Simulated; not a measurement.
A first try at the interaction energy of a dimer with the counterpoise correction of H3NOSi, SMILES N[Si]O, using the program through its Python package.

Script `h3nosi.py`:
```python
"""Interaction energy of two H3NOSi molecules, with the counterpoise correction."""

import dft as az

FIRST = [
    ("N", (-0.8283, 0.003, -0.2548)),
    ("Si", (0.6304, -0.6052, -0.6716)),
    ("O", (1.4819, -0.1858, 0.6496)),
    ("H", (-1.4844, -0.1158, -1.0062)),
    ("H", (-0.8069, 1.0542, -0.2073)),
    ("H", (1.0075, -0.1506, 1.4903)),
]
SECOND = [
    ("N", (2.4677, -2.2946, 3.859)),
    ("Si", (1.5965, -2.4393, 2.4837)),
    ("O", (0.6506, -3.6964, 2.8979)),
    ("H", (3.1676, -1.5813, 3.7562)),
    ("H", (3.091, -3.1294, 4.0086)),
    ("H", (0.4146, -3.7855, 3.8303)),
]

def energy(atoms, ghosts=()):
    molecule = az.Crystal.molecule()
    for symbol, xyz in atoms:
        molecule = molecule.atom(symbol, xyz)
    calc = (
        molecule.calculation()
        .basis(gaussian="cc-pVDZ")
        .functional("pbe0", dispersion="d3bj")
    )
    deck = calc.input()
    if ghosts:
        deck = deck.set(az.key.basis.gaussian.ghost_atoms, [{"symbol": s, "position_ang": list(xyz)} for s, xyz in ghosts])
    return az.Session.from_dict(deck).execute().report["free_energy_ev"]


def main() -> None:
    # monomers in their own basis and in the basis of the dimer
    both = energy(FIRST + SECOND)
    alone = energy(FIRST) + energy(SECOND)
    ghosted = energy(FIRST, SECOND) + energy(SECOND, FIRST)
    print(f"dimer {both:.6f} eV")
    print(f"interaction, uncorrected   {23.060548 * (both - alone):8.3f} kcal/mol")
    print(f"interaction, counterpoise  {23.060548 * (both - ghosted):8.3f} kcal/mol")
    print(f"basis-set superposition    {23.060548 * (alone - ghosted):8.3f} kcal/mol")


if __name__ == "__main__":
    main()
```

Running `python h3nosi.py` prints:
```text
Traceback (most recent call last):
  File "h3nosi.py", line 49, in <module>
    main()
    ~~~~^^
  File "h3nosi.py", line 39, in main
    both = energy(FIRST + SECOND)
  File "h3nosi.py", line 34, in energy
    return az.Session.from_dict(deck).execute().report["free_energy_ev"]
           ^^^^^^^^^^^^^^^^^^^^^^^^^^^^^^^^^^
  ...
AttributeError: 'dft.Session' object has no attribute 'execute'
```
(Library frames cut from the traceback.)

Find the fault and give the corrected script.

The fault: a session has to be planned before it's executed. The change:

```diff
--- before
+++ after
@@ -33,3 +33,3 @@
         deck = deck.set(az.key.basis.gaussian.ghost_atoms, [{"symbol": s, "position_ang": list(xyz)} for s, xyz in ghosts])
-    return az.Session.from_dict(deck).execute().report["free_energy_ev"]
+    return az.Session.from_dict(deck).plan().execute().report["free_energy_ev"]
```

With that change:

Output of `python h3nosi.py`:
```text
dimer -22912.984725 eV
interaction, uncorrected      4.463 kcal/mol
interaction, counterpoise     6.932 kcal/mol
basis-set superposition       2.469 kcal/mol
```

What to keep in mind:
- Total energies depend on the basis set; only differences at equal settings carry meaning.
- The dimer is a generated trial pose of unrelaxed monomers, not a minimum, so the figure is no binding energy, and the basis set is small.
- Hardware and time: 14 s on 1 thread of Arm Neoverse V1, on a shared host, peak memory 0.32 GiB.

(Lines on the test bed's own set-up are left out of the output.)
